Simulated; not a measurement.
# ClO (Pm-3m): frozen displacement of one atom, by script

All numbers are computed with the Python package of the program. Level of theory: DFT PBEsol, plane waves, PAW.

## (1) The system

Symmetry: Pm-3m, No. 221, cubic system. Conventional cell: a = 3.185 Å, b = 3.185 Å, c = 3.185 Å, α = 90.00°, β = 90.00°, γ = 90.00°. Around Cl (site symmetry m-3m) lie 8 O at 2.76 Å. O (site symmetry m-3m) has 8 Cl at 2.76 Å as nearest neighbours.

The script reads clo.extxyz:

```xyz
2
Lattice="3.18521679 0.0 0.0 0.0 3.18521679 0.0 0.0 0.0 3.18521679" Properties=species:S:1:pos:R:3 pbc="T T T"
Cl    0.00000000    0.00000000    0.00000000
O     1.59260840    1.59260840    1.59260840
```

## (2) The code

Input file push_clo.py:

```python
import dft as az
import numpy as np

clo = az.Crystal.from_extxyz("clo.extxyz")

inverse = np.linalg.inv(np.array(clo.lattice.vectors))
home = np.array(clo.sites[0].position)
values = np.linspace(-0.2, 0.2, 5)
energies, pulls = [], []
for shift in values:
    moved = clo.move(0, to=home + shift * inverse[1])
    job = (
        moved.calculation()
        .functional(az.Functional.PBESOL)
        .kpoints(7, center="gamma")
        .occupations("gaussian", width=0.1)
        .forces()
    )
    data = job.run(threads=1).report
    energies.append(data["free_energy_ev"])
    pulls.append(data["forces_ev_ang"][0][1])

print("shift (A)   dE (eV)   force along y (eV/A)")
for shift, e, f in zip(values, energies, pulls):
    print(f"{shift:8.3f} {e - energies[2]:10.5f} {f:12.4f}")
print(f"stiffness from energies {2 * np.polyfit(values, energies, 2)[0]:.3f}, from forces {-np.polyfit(values, pulls, 1)[0]:.3f} eV/A^2")
```

## (3) What the engine is handed

The engine receives this input (first run):

```yaml
crystal:
  lattice:
    - [3.18521679, 0.0, 0.0]
    - [0.0, 3.18521679, 0.0]
    - [0.0, 0.0, 3.18521679]
  atoms:
    - { symbol: Cl, position: [0.0, -0.06279007464355355, 0.0] }
    - { symbol: O, position: [0.5000000015697519, 0.5000000015697519, 0.5000000015697519] }
kpoints:
  mp_grid:
    grid: [7, 7, 7]
    shift: [0.0, 0.0, 0.0]
hamiltonian:
  xc: pbesol
scf:
  occupations:
    method: gaussian
    width: 0.1
output:
  forces: true
```

## (4) The run

Started as:

```sh
$ python push_clo.py
```

What time and memory should one allow on 1 thread of Arm Neoverse V1, shared host?

About 6.7 s, with a peak of 0.34 GiB.
